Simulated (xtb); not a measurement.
**C3H7FGe (SMILES C=[C]([GeH3])CF): GFN0-xTB**

Aim: the vertical singlet–triplet gap of C3H7FGe at GFN0-xTB, from 2 runs. 

Program for the calculation: xtb 6.7.1.

## 1. The system as given

C3H7FGe has 12 atoms, charge 0, and is taken as a singlet. SMILES: `C=[C]([GeH3])CF`. Geometry: a GFN2-xTB relaxation, a rough one for these elements and not checked as a minimum. This is one conformer, not always the lowest.

Bond lengths: C1–C2 1.324 Å, C2–Ge3 1.953 Å, C2–C4 1.495 Å, C4–F5 1.372 Å, C1–H6 1.079 Å, C1–H7 1.078 Å, Ge3–H8 1.496 Å, Ge3–H9 1.496 Å, Ge3–H10 1.491 Å, C4–H11 1.098 Å, C4–H12 1.098 Å. Some angles: C1–C2–Ge3 122.7°, C1–C2–C4 122.7°, Ge3–C2–C4 114.5°, C2–C4–F5 113.1°, C2–C1–H6 122.2°, C2–C1–H7 121.0°, C2–Ge3–H8 111.0°, C2–Ge3–H9 111.0°, C2–Ge3–H10 109.9°, C2–C4–H11 110.6°.

## 2. Energy and forces at GFN0-xTB

.CHRG reads:

```
0
```

.UHF reads:

```
0
```

coord reads:

```
$coord
      1.708331313923      2.317049893187     -1.150975490726  c
      0.206036839368      0.467234784314     -0.388622177529  c
      0.794308581964     -1.427140066579      2.724096900432  ge
     -2.080569565952     -0.338072003696     -1.837985423334  c
     -2.487219730710      1.081584747430     -3.968122505534  f
      1.364949179817      3.356777206956     -2.871004209360  h
      3.345741206389      2.853732112581     -0.063400311481  h
      1.060684376491     -4.190543270403      2.193499599159  h
     -1.379273303842     -1.143737839669      4.508527485393  h
      3.140120106768     -0.502175820358      3.979366375976  h
     -3.784686790617     -0.165388830427     -0.666336328804  h
     -1.888441110861     -2.309339810599     -2.459043914192  h
$end
```

The run is started by

```sh
$ xtb coord --grad --gfn 0 --json > out.txt 2> xtb.err
```

The log of the run:

```text
* xtb version 6.7.1
[...]
          :  # basis functions                  40          :
[...]
          :  # electrons                        30          :
[...]
 Zeroth order Hamiltonian       ...        0 min,  0.000 sec ( 14.165%)
[...]
         ::                     SUMMARY                     ::
         :::::::::::::::::::::::::::::::::::::::::::::::::::::
         :: total energy             -16.164867542566 Eh    ::
         :: gradient norm              0.021458488916 Eh/a0 ::
         :: HOMO-LUMO gap              4.518317913579 eV    ::
         ::.................................................::
         :: H0 energy                -16.225299693722 Eh    ::
         :: repulsion energy           0.191858222856 Eh    ::
         :: electrostat energy        -0.115617711927 Eh    ::
         :: -> Gsolv                   0.000000000000 Eh    ::
         ::    -> Gsasa                0.000000000000 Eh    ::
         ::    -> Gshift               0.000000000000 Eh    ::
         :: dispersion energy         -0.003021458027 Eh    ::
         :: short-range corr.         -0.012786901746 Eh    ::
         :: add. restraining           0.000000000000 Eh    ::
         :: total charge               0.000000000000 e     ::
         :::::::::::::::::::::::::::::::::::::::::::::::::::::
[...]
        15        2.0000           -0.4297975             -11.6954 (HOMO)
        16                         -0.2637524              -7.1771 (LUMO)
[...]
     #   Z          covCN         q      C6AA      α(0)
     1   6 c        2.864    -0.270    37.298     9.979
     2   6 c        2.848    -0.258    36.920     9.927
     3  32 ge       3.755     0.630   173.853    23.513
     4   6 c        3.634     0.173    20.286     6.551
     5   9 f        0.784    -0.244    11.745     3.948
     6   1 h        0.926     0.173     1.248     1.747
     7   1 h        0.926     0.126     1.568     1.958
     8   1 h        0.939    -0.128     6.644     4.030
     9   1 h        0.939    -0.127     6.620     4.023
    10   1 h        0.940    -0.125     6.532     3.996
    11   1 h        0.923     0.025     2.663     2.552
    12   1 h        0.923     0.026     2.641     2.542
[...]
     #   Z sym  total        # sym  WBO       # sym  WBO       # sym  WBO
 ---------------------------------------------------------------------------
     1   6 c    3.993 --     2 c    1.917     6 h    0.971     7 h    0.962
     2   6 c    3.956 --     1 c    1.917     4 c    1.014     3 ge   0.942
     3  32 ge   3.847 --     2 c    0.942    10 h    0.908     8 h    0.907
                             9 h    0.907
     4   6 c    3.868 --     2 c    1.014    12 h    0.947    11 h    0.946
                             5 f    0.892
     5   9 f    1.007 --     4 c    0.892
     6   1 h    0.995 --     1 c    0.971
     7   1 h    0.985 --     1 c    0.962
     8   1 h    0.970 --     3 ge   0.907
     9   1 h    0.970 --     3 ge   0.907
    10   1 h    0.969 --     3 ge   0.908
    11   1 h    1.006 --     4 c    0.946
[...]
          | TOTAL ENERGY              -16.164867542566 Eh   |
          | GRADIENT NORM               0.021458488916 Eh/α |
          | HOMO-LUMO GAP               4.518317913579 eV   |
           -------------------------------------------------
[...]
```

Standard error:

```text
normal termination of xtb
```

Wall time 0.025 s (1 thread of AMD EPYC 9R45 (Zen 5), shared host).

## 3. The triplet, same level

.CHRG is that of step 2.

.UHF reads:

```
2
```

geom.xyz reads:

```xyz
12

C      0.90401     1.22613    -0.60907
C      0.10903     0.24725    -0.20565
Ge     0.42033    -0.75521     1.44153
C     -1.10099    -0.17890    -0.97262
F     -1.31618     0.57235    -2.09984
H      0.72230     1.77633    -1.51927
H      1.77049     1.51013    -0.03355
H      0.56129    -2.21754     1.16075
H     -0.72988    -0.60524     2.38581
H      1.66168    -0.26574     2.10579
H     -2.00277    -0.08752    -0.35261
H     -0.99932    -1.22205    -1.30127
```

The run is started by

```sh
$ xtb geom.xyz --json --gfn0 --grad | tee xtb.out
```

The log of the run, cut to the lines that bear on the results:

```text
* xtb version 6.7.1
[...]
[WARNING] Please study the warnings concerning your input carefully
-1- prog_main_parseArguments: The use of '--gfn0' is discouraged, please use '--gfn 0' next time
########################################################################
[...]
          :  # basis functions                  40          :
[...]
          :  # electrons                        30          :
[...]
 Zeroth order Hamiltonian       ...        0 min,  0.000 sec ( 13.699%)
[...]
         ::                     SUMMARY                     ::
         :::::::::::::::::::::::::::::::::::::::::::::::::::::
         :: total energy             -15.999898701565 Eh    ::
         :: gradient norm              0.205252199460 Eh/a0 ::
         :: HOMO-LUMO gap              2.696560564581 eV    ::
         ::.................................................::
         :: H0 energy                -16.060330852727 Eh    ::
         :: repulsion energy           0.191858222861 Eh    ::
         :: electrostat energy        -0.115617711927 Eh    ::
         :: -> Gsolv                   0.000000000000 Eh    ::
         ::    -> Gsasa                0.000000000000 Eh    ::
         ::    -> Gshift               0.000000000000 Eh    ::
         :: dispersion energy         -0.003021458027 Eh    ::
         :: short-range corr.         -0.012786901746 Eh    ::
         :: add. restraining           0.000000000000 Eh    ::
         :: total charge               0.000000000000 e     ::
         :::::::::::::::::::::::::::::::::::::::::::::::::::::
[...]
        16        1.0000           -0.2637524              -7.1771 (HOMO)
        17                         -0.1646556              -4.4805 (LUMO)
[...]
          | TOTAL ENERGY              -15.999898701565 Eh   |
          | GRADIENT NORM               0.205252199460 Eh/α |
          | HOMO-LUMO GAP               2.696560564581 eV   |
           -------------------------------------------------
[...]
```

Standard error:

```text
normal termination of xtb
```

It took 0.025 s on 1 thread of AMD EPYC 9R45 (Zen 5), shared host.

## 4. Summary of results

At GFN0-xTB:

```
                                        quantity         value
                           singlet: total energy  -16.16487 Eh
                          singlet: dipole moment        1.56 D
                            singlet: HOMO energy     -11.70 eV
                            singlet: LUMO energy      -7.18 eV
                          singlet: HOMO–LUMO gap       4.52 eV
                      singlet: dispersion energy  -7.93 kJ/mol
               singlet: largest force on an atom    0.618 eV/Å
         singlet: mean polarisability (D4 model)    74.8 bohr³
                           triplet: total energy  -15.99990 Eh
                          triplet: dipole moment        8.84 D
            triplet: HOMO energy (partly filled)      -7.18 eV
                            triplet: LUMO energy      -4.48 eV
                      triplet: dispersion energy  -7.93 kJ/mol
               triplet: largest force on an atom    7.327 eV/Å
         triplet: mean polarisability (D4 model)    74.8 bohr³
vertical energy of the triplet above the singlet      4.489 eV
```

What this shows: The method runs without spin polarisation, so open shells lack the exchange term that lowers high spin: such gaps come out too high and can have the wrong sign. The largest force (singlet) is 0.62 eV/Å: the shape isn't a stationary point for this species at this level. At this shape the triplet lies 4.49 eV (104 kcal/mol) above the singlet.
